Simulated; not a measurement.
**RbSr2Br: one run, from forces to fields**

One self-consistent run on RbSr2Br (a structure type of another compound, with these elements put in), nothing relaxed, to see gap or metal, charges, bonding, and the stress on the cell.

Method: DFT, PBEsol, no spin polarisation, plane waves, PAW.

## (1) The cell

The structure is trigonal, space group R-3m (No. 166). The conventional cell has a = 4.548 Å, b = 4.548 Å, c = 24.521 Å, α = 90.00°, β = 90.00°, γ = 120.00°. Sr (site symmetry 3m) has 3 Br at 3.11 Å and 3 Rb at 3.57 Å as nearest neighbours. Br (site symmetry -3m) has 6 Sr at 3.11 Å as nearest neighbours. Rb (site symmetry -3m) is surrounded by 6 Sr at 3.57 Å.

As a file:

```
CELL_PARAMETERS angstrom
2.27387 3.93846 0.00000
-2.27387 3.93846 0.00000
-2.27387 1.31282 8.17369
ATOMIC_POSITIONS crystal
Sr 0.23450 0.53100 0.70350
Sr 0.76550 0.46900 0.29650
Br 0.50000 0.00000 0.50000
Rb 0.00000 0.00000 0.00000
```

It is a restart: the density comes from an earlier run on this cell.

## (2) The run

input.yaml

```yaml
crystal:
  lattice:
    - [2.27387, 3.938455, 0.0]
    - [-2.27387, 3.938455, 0.0]
    - [-2.27387, 1.312815, 8.173691]
  atoms:
    - { symbol: Sr, position: [0.2345, 0.531, 0.7035] }
    - { symbol: Sr, position: [0.7655, 0.469, 0.2965] }
    - { symbol: Br, position: [0.5, 0.0, 0.5] }
    - { symbol: Rb, position: [0.0, 0.0, 0.0] }
  symmetry: { tolerance: 0.0003 }
kpoints:
  mp_grid: { grid: [9, 9, 9], shift: [0, 0, 0] }
  band_path:
    path:
      - [0.0, 0.0, 0.0]
      - [0.0, 0.0, 0.5]
      - [0.31613517, -0.31613517, 0.18386483]
      - [0.31613517, -0.36772965, -0.18386483]
      - [0.5, 0.0, 0.0]
      - [0.0, 0.0, 0.0]
      - [0.34193241, -0.34193241, -0.34193241]
      - [0.31613517, -0.34193241, 0.0]
      - [0.0, -0.5, 0.0]
      - [0.0, 0.0, 0.0]
    npoints: 6
magnetization:
  spin_polarized: false
scf:
  occupations: { method: gaussian, width: 0.2781 }
  lower_state_search: "off"
  max_iter: 200
hamiltonian:
  pseudopotentials: { kind: paw }
  xc: pbesol
basis:
  ecutwfc: 420
  fft_grid_basis: typed
output:
  forces: true
  stress: true
  eigenvalues: true
  bader: true
  populations: true
  elf: true
  write_potential: true
  volumetric_format: npy
  dos:
    e_range: [-12, 8]
    de: 0.05
    projected: { site_lists: { Br: [Br], Rb: [Rb], Sr: [Sr] } }
checkpoint:
  read: saved_state
```

The program printed:

```text
Warning: crystal.lattice misses the space group found at crystal.symmetry.tolerance 3.0e-4 in a digit that the deck types, which is why this is a warning: making the lattice exact moves one of its numbers by a whole unit of that number's last typed decimal, or more. The operation that it misses by the most changes a squared length by the fraction 1.64e-6. The run uses the lattice that is a stretch of the typed one, with no rotation, onto the one that keeps every operation to a double's rounding (on a very oblique basis the stretch itself rounds by more); the deck's lattice vector that moved farthest moved by 2.45e-6 Å. To run the lattice as typed, set crystal.symmetry.tolerance under 1.64e-6, the least fraction by which an operation that the lattice misses changes a squared length (the same key also sets how far an atom may lie from its image, so lowering it can lose operations that the atoms keep only within it), or set crystal.symmetry.detect: false (a key that needs symmetry detection or time reversal refuses this as the deck is read). crystal.lattice made exact, in Å and degrees: [[2.273869027220822, 3.9384566849036, 8.030760985361495e-7], [-2.273869027220822, 3.9384566849036, 8.030760985361495e-7], [-2.273869027220822, 1.3128172283008437, 8.173691267692542]]. Pasted over the deck's crystal.lattice, beside positions in fractional coordinates, it runs the same cell (given as lengths and angles, that cell in the form's own orientation, a rigid turn of the misfit's size from the one run here, for which a checkpoint.post_process_only pass over this run's state can be refused: where this run relaxes nothing, give such a pass this deck's own crystal.lattice, as typed; behind a relaxation, as crystal.lattice, the state's own cell, identity.cell in its checkpoint.json), and a matrix so pasted ends this notice, except on a very skew basis of the lattice, where the rounding of the pasted numbers themselves can read as a misfit: the cell is then moved again, and that move is told again. The lattice as run is in this notice's lattice.as_run_ang field (Run.prep()["deck_notices"] in Python, the deck_notice line of an events file, deck_notices of dft run --dry-run=json, or deck_notices in record.json in the deck's checkpoint.write directory).
Warning: checkpoint.read: basis.xc_grid differs: saved 1, current 2 (points along each axis for each point of the dense box; where the key is left out runs that use forces, runs that use the stress, dielectric runs by a finite field, finite-displacement phonons, runs of phonons.displacement_patterns under a GGA or a meta-GGA, phonons by method: dfpt, dielectric runs by the response, runs on support functions, runs on PAW files under a meta-GGA or a hybrid on one, runs at kind: all_electron or under a hybrid on a GGA, runs under a text's formulas of a gradient, and runs on PAW files that evaluate rPW86 or Becke's exchange or LYP's correlation can take a finer level, which can go by the root key accuracy; a number is taken as typed: the saved number, typed, holds this deck to the state's level, where the deck is accepted there); the SCF iterates at this deck's level from the saved density; a trajectory continued from that state goes on on another energy surface; basis.xc_grid: 1, typed and accepted, keeps it on the saved one
Warning: RAYON_NUM_THREADS=1 ignored (pool sized by the plan → 1); use --threads N
Engine: dft, x86_64-unknown-linux-gnu
Pseudopotentials: kind: paw
Pseudopotential: Sr, paw, valence charge 10, recommended cutoff 420 eV (normal), Sr.paw
Pseudopotential: Br, paw, valence charge 7, recommended cutoff 420 eV (normal), Br.paw
Pseudopotential: Rb, paw, valence charge 9, recommended cutoff 420 eV (normal), Rb.paw
Functional definition: PBEsol
  exchange = pbesol_x
  correlation = pbesol_c
Crystal: 4 atoms, lattice volume = 146.400 Å³
Basis set: ecut = 420 eV, 2859 PW (Γ), exchange–correlation on 64×64×120 points (8 copies of the dense FFT grid, shifted against one another)
Bands: 22, of which v1, the nominal top of the filled ones, is band 18 counted from 1 (17 counted from 0)
Symmetry: 12 space group operations
Space group: R-3m (ITA 166), of the structure as read, at distance tolerance 1.6e-3 Å
k-points: 85 of 729
Non-local potential: Sr, projectors of the file, l = 0: 3, l = 1: 2, l = 2: 2
Non-local potential: Br, projectors of the file, l = 0: 2, l = 1: 2, l = 2: 2
Non-local potential: Rb, projectors of the file, l = 0: 3, l = 1: 2, l = 2: 2
PAW form: soft (Blöchl's): semilocal exchange-correlation on the pseudo side does not see the compensation charge
PAW frozen core: Sr, regenerated for the run's functional, and the local potential with it (the file was generated under x = pbe(κ = 0.804, μ = 0.2195149727645171), c = pbe(β = 0.06672455060314922))
PAW frozen core: Br, regenerated for the run's functional, and the local potential with it (the file was generated under x = pbe(κ = 0.804, μ = 0.2195149727645171), c = pbe(β = 0.06672455060314922))
PAW frozen core: Rb, regenerated for the run's functional, and the local potential with it (the file was generated under x = pbe(κ = 0.804, μ = 0.2195149727645171), c = pbe(β = 0.06672455060314922))
PAW one-centre angular grid: Sr, 110 points (default); XC on 64 Gauss nodes
PAW one-centre angular grid: Br, 110 points (default); XC on 64 Gauss nodes
PAW one-centre angular grid: Rb, 110 points (default); XC on 64 Gauss nodes
Initial density: read from a saved state, or passed on in memory by an earlier SCF of this step, an earlier step, the calling program or the single point that the run made first
Initial wavefunctions: pseudopotential atomic-orbital guess
Functional: x = pbesol(κ = 0.804, μ = 0.12345679012345678), c = pbesol(β = 0.046)
iter 1 solved again at ethr=9.79e-8 eV; its pass at ethr=3.10e-3 eV (dr2=3.52e-5 eV) is discarded
SCF iter   1: F=—  HF=-12939.115106 eV  |F-HF|=—  |Δ(HF+E_count)|=         —  Δρ=2.53e-4  dr2=2.18e-5  ethr=9.79e-8  ⟨swp⟩=5.9  Hψ=18990  notcnv=0
preconditioner: auto → Kerker (q_TF=auto, 2.159 Å⁻¹)  [metal: Δε(μ)=0.011 eV  Ē_g=4.808 eV  σ=0.278 eV  W_gap=0.02  n_scr=28 (ndim 8)  ℏωp=9.7 eV  f_vac=0.000  D(μ)=3.89/eV (n_scr^D=28)]
SCF iter   2: F=—  HF=-12939.115157 eV  |F-HF|=—  |Δ(HF+E_count)|=   5.08e-5  Δρ=1.34e-4  dr2=9.59e-6  ethr=6.06e-8  ⟨swp⟩=1.0  Hψ=1870  notcnv=0
SCF iter   3: F=—  HF=-12939.115176 eV  |F-HF|=—  |Δ(HF+E_count)|=   1.88e-5  Δρ=1.86e-5  dr2=9.49e-7  ethr=2.66e-8  ⟨swp⟩=2.9  Hψ=3365  notcnv=0
SCF iter   4: F=-12939.115176 eV  HF=-12939.115176 eV  |F-HF|=1.59e-8  |Δ(HF+E_count)|=   2.04e-9  Δρ=2.97e-6  dr2=3.25e-8  ethr=2.78e-10  ⟨swp⟩=9.7  Hψ=16418  notcnv=0
SCF 1 converged in 4 iterations: F = -12939.115176 eV  dr2 = 3.25e-8
NSCF: frozen V_eff on 55 k-points
SCF converged after 4 iterations
Free energy (F): -12939.115176 eV
Harris-Foulkes:  -12939.115176 eV  (|F-HF|=1.59e-8)
Internal energy: -12938.964795 eV  (E = F + TS)
E sigma→0 (E₀):  -12939.039985 eV
Entropy (-TS):   -0.150381 eV (-37.595 meV/atom)
Fermi energy:    7.547421 eV
--- Per-component energies (eV) ---
  E_band       = -306.439010
  E_kinetic    = 817.934225
  E_local      = -2152.783629  (includes V_loc(G=0)·N_el)
  E_nonlocal   = 652.831135
  E_hartree    = 535.613611
  E_xc         = -733.572627
  E_vxc        = -562.710034  (∫ρ·V_xc dr)
  E_paw        = -10061.316108  (= ΣΔE_a)
  E_vpaw       = -132.938312  (= ΣTr[D̂ρ^β])
  E_aug_tail   = -0.000004  (compensation charges beyond the density's cutoff)
  E_ewald      = -1998.156034
  E_core_change = 0.484636  (= ΣΔE_core)
  E_smearing   = -0.150381  (= −TS)
  E_closure    = 0.000000  (closes the sum)
  Σ components = -12939.115176   (vs F -12939.115176, Δ=0.00e0)
--- Forces (eV/Å), atoms counted from 1 ---
  atom   1  Sr     0.00000000     0.00000014    -0.66284033
  atom   2  Sr    -0.00000000    -0.00000014     0.66284033
  atom   3  Br    -0.00000000    -0.00000000     0.00000000
  atom   4  Rb     0.00000000     0.00000000     0.00000000
  max |Σ_I F_I| component: 5.55e-17 eV/Å
--- Stress (GPa, compression-positive) ---
        2.132364      -0.000000      -0.000000
       -0.000000       2.132364      -0.000000
       -0.000000      -0.000000       4.554087
  P = ⅓ Tr σ = 2.9396 GPa (29.396 kbar)
--- Band table (eV; the first three rows and the last of 85) ---
  k-point 0: bands = ["-29.1025", "-29.0923", "-20.9258", "-11.5349", "-11.1758", "-11.1070", "-11.1070", "-11.0932", "-11.0932", "-9.8009", "-5.2090", "-5.0033", "-5.0033", "1.3451", "1.7902", "1.7902", "4.7910", "7.4690", "8.2046", "8.4749", "8.5078", "8.5078"]
  k-point 1: bands = ["-29.1025", "-29.0923", "-20.9258", "-11.5354", "-11.1749", "-11.1071", "-11.1071", "-11.0931", "-11.0931", "-9.8013", "-5.2085", "-5.0032", "-5.0032", "1.3358", "1.7896", "1.7896", "4.8511", "7.3420", "8.1913", "8.4817", "8.5335", "8.5335"]
  k-point 2: bands = ["-29.1024", "-29.0924", "-20.9258", "-11.5367", "-11.1729", "-11.1073", "-11.1073", "-11.0929", "-11.0929", "-9.8024", "-5.2072", "-5.0032", "-5.0032", "1.3125", "1.7881", "1.7881", "5.0226", "7.0315", "8.1584", "8.4806", "8.6072", "8.6072"]
  k-point 84: bands = ["-29.0917", "-29.0917", "-20.9120", "-11.4952", "-11.2502", "-11.2477", "-11.1562", "-11.1489", "-11.1408", "-9.6744", "-5.1690", "-5.1589", "-5.1589", "1.3418", "1.3423", "1.7592", "7.4192", "7.5097", "7.9388", "8.1881", "8.8298", "8.9294"]
--- Löwdin populations: 4 sites ---
  site symbol       q [e]
     0     Sr      8.6177
     1     Sr      8.6177
     2     Br      7.6065
     3     Rb      9.3067
  spilling = 0.051425 (of n_electrons = 36.000000)
--- Bader charges: 4 sites ---
  site symbol  charge [e]  shift [e]
     0     Sr      0.8782     0.0000
     1     Sr      0.8782     0.0000
     2     Br     -1.3068     0.0000
     3     Rb     -0.4496     0.0000
  estimated error of the sums over rays = 1.0e-3 e
```

It took 34 s on 1 thread, shared host; peak memory 0.54 GiB.

## (3) Forces and stress

The largest forces, with each atom's nearest neighbour:

| atom | force (eV/Å) | nearest | distance (Å) | direction |
| --- | --- | --- | --- | --- |
| Sr1 | 0.663 | Br3 | 3.11 | (others are as near) |
| Sr2 | 0.663 | Br3 | 3.11 | (others are as near) |

Principal stresses (compression positive): 2.13, 2.13, 4.55 GPa; their mean, the pressure, is 2.94 GPa.

## (4) Band structure

Levels near the Fermi level at the path's corners (eV):

| point | band 17 | band 18 | band 19 | band 20 | band 21 | band 22 |
| --- | --- | --- | --- | --- | --- | --- |
| Γ | -2.76 | -0.08 | 0.66 | 0.93 | 0.96 | 0.96 |
| T | -1.95 | -1.29 | 0.55 | 0.90 | 1.28 | 1.28 |
| H2 | -0.16 | -0.08 | 0.35 | 0.73 | 1.32 | 1.42 |
| H0 | -0.16 | -0.08 | 0.35 | 0.73 | 1.32 | 1.42 |
| L | -0.45 | -0.44 | 0.22 | 0.57 | 1.26 | 1.59 |
| Γ | -2.76 | -0.08 | 0.66 | 0.93 | 0.96 | 0.96 |
| S0 | -0.16 | -0.03 | 0.33 | 0.76 | 1.19 | 1.46 |
| S2 | -0.16 | -0.03 | 0.33 | 0.76 | 1.19 | 1.46 |
| F | -0.83 | -0.54 | 0.48 | 0.53 | 1.47 | 2.15 |
| Γ | -2.76 | -0.08 | 0.66 | 0.93 | 0.96 | 0.96 |

The same bands between the corners:

```
distance (1/Å)  band 19  band 20
          0.00     0.66     0.93
          0.13     0.63     0.94
          0.26     0.57     0.92
          0.38     0.55     0.90
          0.68    -0.03     0.49
          0.97    -0.11     0.47
          1.26     0.35     0.73
          1.35     0.34     0.75
          1.44     0.34     0.75
          1.53     0.35     0.73
          1.70     0.27     0.46
          1.87     0.21     0.51
          2.04     0.22     0.57
          2.30     0.45     0.69
          2.57     0.26     0.71
          2.84     0.66     0.93
          3.16     0.36     0.73
          3.47     0.37     0.52
          3.79     0.33     0.76
          3.87     0.38     0.68
          3.96     0.38     0.68
          4.05     0.33     0.76
          4.19     0.38     0.89
          4.34     0.44     0.62
          4.48     0.48     0.53
          4.76     0.36     0.55
          5.04     0.21     0.87
          5.32     0.66     0.93
```

## (5) Density of states

Counts of states in windows (eV from the Fermi level; tetrahedra), total and projected:

| from | to | total | Br p | Rb s | Sr s |
| --- | --- | --- | --- | --- | --- |
| -7.0 | -6.0 | 2.24 | 1.93 | 0.01 | 0.23 |
| -6.0 | -5.0 | 3.75 | 3.55 | 0.01 | 0.07 |
| -5.0 | -4.0 | 0.00 | 0.00 | 0.00 | 0.00 |
| -4.0 | -3.0 | 0.00 | 0.00 | 0.00 | 0.00 |
| -3.0 | -2.0 | 0.17 | 0.01 | 0.09 | 0.05 |
| -2.0 | -1.0 | 0.74 | 0.04 | 0.42 | 0.20 |
| -1.0 | 0.0 | 3.04 | 0.05 | 0.76 | 0.47 |

The bands computed are complete only to about 1.0 eV above the Fermi level.

## (6) Charges

By element, from the tables in the log (a charge is positive for electrons lost):

| element | atoms | Bader charge (e) | Bader volume (Å³) | Löwdin charge (e) |
| --- | --- | --- | --- | --- |
| Sr | 2 | +0.88 | 29.9 | +1.38 |
| Br | 1 | -1.31 | 39.5 | -0.61 |
| Rb | 1 | -0.45 | 47.1 | -0.31 |

Löwdin charges rest on a small set of atomic orbitals that misses 5.1 % of the electrons, so they need not add up to the cell's charge and can differ from Bader's even in sign.

## (7) Maps of the fields

Maps in the plane spanned by a and b at height 0.704 along c (axes of the input's cell), one cell: a runs left to right (14 points from zero), b bottom to top (14 points), 60° apart. These are the smooth PAW fields, not the true ones near the nuclei.

Valence density. Ten steps from '0' (0.05 e/Å³) to '9' (2.72 e/Å³), finer at the low end (step k begins (100^(k/10) - 1)/99 of the way up):
```
11000011110000
33310011111001
56653101111013
68986410010014
79999741000014
69989963000003
48999984100001
25899985200000
03589985300000
00246664200000
00012332100000
00000111000000
00000000000000
00000011100000
```

ELF. Values, 14 rows by 14 columns:
```
0.10 0.10 0.10 0.10 0.12 0.16 0.20 0.23 0.23 0.20 0.16 0.12 0.10 0.10
0.16 0.20 0.16 0.08 0.06 0.10 0.17 0.23 0.26 0.23 0.17 0.10 0.06 0.08
0.51 0.70 0.70 0.51 0.16 0.06 0.09 0.17 0.23 0.23 0.17 0.09 0.06 0.16
0.75 0.86 0.86 0.86 0.76 0.27 0.06 0.09 0.17 0.20 0.17 0.09 0.06 0.27
0.80 0.85 0.71 0.71 0.85 0.80 0.26 0.06 0.10 0.16 0.16 0.10 0.06 0.26
0.74 0.86 0.48 0.05 0.48 0.86 0.74 0.15 0.06 0.13 0.17 0.13 0.06 0.14
0.45 0.85 0.76 0.09 0.09 0.76 0.85 0.45 0.08 0.11 0.22 0.22 0.11 0.08
0.13 0.64 0.86 0.78 0.59 0.77 0.86 0.64 0.13 0.11 0.28 0.37 0.28 0.11
0.11 0.16 0.62 0.85 0.86 0.86 0.85 0.63 0.16 0.11 0.31 0.52 0.52 0.31
0.31 0.11 0.12 0.40 0.69 0.76 0.69 0.40 0.12 0.11 0.31 0.59 0.68 0.59
0.59 0.30 0.11 0.07 0.12 0.19 0.19 0.12 0.07 0.11 0.30 0.59 0.72 0.72
0.66 0.50 0.27 0.12 0.06 0.05 0.05 0.05 0.06 0.12 0.27 0.50 0.66 0.71
0.56 0.49 0.35 0.21 0.14 0.11 0.10 0.10 0.11 0.14 0.21 0.35 0.49 0.56
0.27 0.26 0.24 0.20 0.17 0.17 0.18 0.18 0.18 0.17 0.17 0.20 0.24 0.26
```

Atoms within 0.2 Å of the plane, in fractions of a and b: Sr at (0.23, 0.53).

Scans along the contacts give these minima of the density:

| contact | length (Å) | minimum at (fraction) | density (e/Å³) | ELF |
| --- | --- | --- | --- | --- |
| Sr1–Br3 | 3.108 | 0.47 | 0.133 | 0.08 |
| Sr1–Rb4 | 3.573 | 0.50 | 0.054 | 0.05 |

```
fraction  Sr1–Br3  Sr1–Rb4
     0.2     2.26     1.79
     0.3    0.774      0.4
     0.4    0.197   0.0868
     0.5    0.141   0.0543
     0.6    0.291    0.106
     0.7    0.737    0.445
     0.8     1.18     1.58
```

(Smooth valence density in e/Å³ at fractions of each contact.)

## (8) Summary of results

| quantity | value |
| --- | --- |
| largest force | 0.663 eV/Å on Sr |
| pressure | 2.9 GPa |
| formation energy (elements from separate runs) | -0.29 eV/atom |
| character | metal |
| density of states, mean within 0.25 eV of the Fermi level | 3.6 per eV per cell |
| Bader charges | Sr +0.88, Br -1.31, Rb -0.45 e |

The cell is metallic; within 0.25 eV of the Fermi level the density of states averages 3.6 per eV per cell. The pressure of 2.9 GPa says the cell is too small, and unequal principal stresses would change its shape. The atoms are not at rest: the largest force, 0.66 eV/Å, acts on Sr. By Bader's partition Sr gives up most (+0.88 e) and Br takes most (-1.31 e).

Keep in mind: wide smearing.
